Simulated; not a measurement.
# IrW3: from a guess to a relaxed structure

Aim: relax a trial structure of IrW3 and see where it ends.

Computed with an electronic-structure code (DFT PBE, scalar-relativistic, plane waves, PAW, unless a step's input says otherwise).

## 1. The structure to begin with

It takes space group Pm-3m (No. 221, cubic). The conventional cell has a = 3.995 Å, b = 3.995 Å, c = 3.995 Å, α = 90.00°, β = 90.00°, γ = 90.00°. Ir (site symmetry m-3m) has 12 W at 2.83 Å as nearest neighbours. W (site symmetry 4/mmm) is surrounded by 4 Ir at 2.83 Å and 8 W at 2.83 Å.

Structure file:

```cif
data_structure
_symmetry_space_group_name_H-M 'P 1'
_symmetry_Int_Tables_number 1
_cell_length_a 3.9953
_cell_length_b 3.9953
_cell_length_c 3.9953
_cell_angle_alpha 90.000
_cell_angle_beta 90.000
_cell_angle_gamma 90.000
_cell_volume 63.77
loop_
_atom_site_label
_atom_site_type_symbol
_atom_site_fract_x
_atom_site_fract_y
_atom_site_fract_z
_atom_site_occupancy
Ir1 Ir 0.50000 0.50000 0.50000 1
W1 W 0.00000 0.00000 0.50000 1
W2 W 0.00000 0.50000 0.00000 1
W3 W 0.50000 0.00000 0.00000 1
```

The cell is invented: species swapped into a database cell of EuPd3 (Pm-3m, No. 221), with Ir on the Eu sites and W on the Pd sites. The dimensions are guesses.

## 2. Probe: one point on a coarse mesh

Contents of input.yaml:

```yaml
crystal:
  lattice:
    - [3.99527306, 0.0, 0.0]
    - [0.0, 3.99527306, 0.0]
    - [0.0, 0.0, 3.99527306]
  atoms:
    - { symbol: Ir, position: [0.5, 0.5, 0.5] }
    - { symbol: W, position: [0.0, 0.0, 0.5] }
    - { symbol: W, position: [0.0, 0.5, 0.0] }
    - { symbol: W, position: [0.5, 0.0, 0.0] }
basis:
  ecutwfc: 420
kpoints:
  mp_grid: { grid: [4, 4, 4] }
hamiltonian:
  xc: pbe
scf:
  occupations: { method: gaussian, width: 0.1 }
  lower_state_search: "off"
output:
  forces: true
  stress: true
  eigenvalues: true
```

On the command line:

```console
$ dft run input.yaml --threads 1 --pin off --max-ram 2560MiB --backend cpu --events-out ev --progress --plain --runs-dir out
```

Further runs follow: coarse relaxation; spin check on a coarse mesh; final relaxation.

Before running it: what results should come out? Wanted: conventional cell; volume; energy over the elements; gap on the mesh.

The runs gave:

```
                              quantity                                                                      value
symmetry at the end (tolerance 0.05 Å)                                                space group Pm-3m (No. 221)
                     conventional cell  a = 3.978 Å, b = 3.978 Å, c = 3.978 Å, α = 90.00°, β = 90.00°, γ = 90.00°
                                volume                                                              15.73 Å³/atom
              energy over the elements                                                              +0.04 eV/atom
                       gap on the mesh                                                               none (metal)
```

In words: The space group Pm-3m (No. 221) is kept, and the volume per atom shrinks by 1.3 % from the first guess. The formation energy of this structure is too near zero to say whether it is bound against the elements. No finished test with a distortion of lower symmetry is shown, so the end may be a saddle point. Spin-orbit coupling is left out for Ir, W. Other magnetic orders were not searched.

Wall time of the runs with 4 atoms in the input, where recorded: PBE single point (2 runs), 5.8 to 12 s each; PBE cell relaxation (2 runs), 17 to 47 s each. They ran on one thread of Intel Xeon at 2.5 GHz (Skylake/Cascade Lake). This isn't a like-for-like benchmark. The hosts were shared, so the times are rough. The program was a development build.
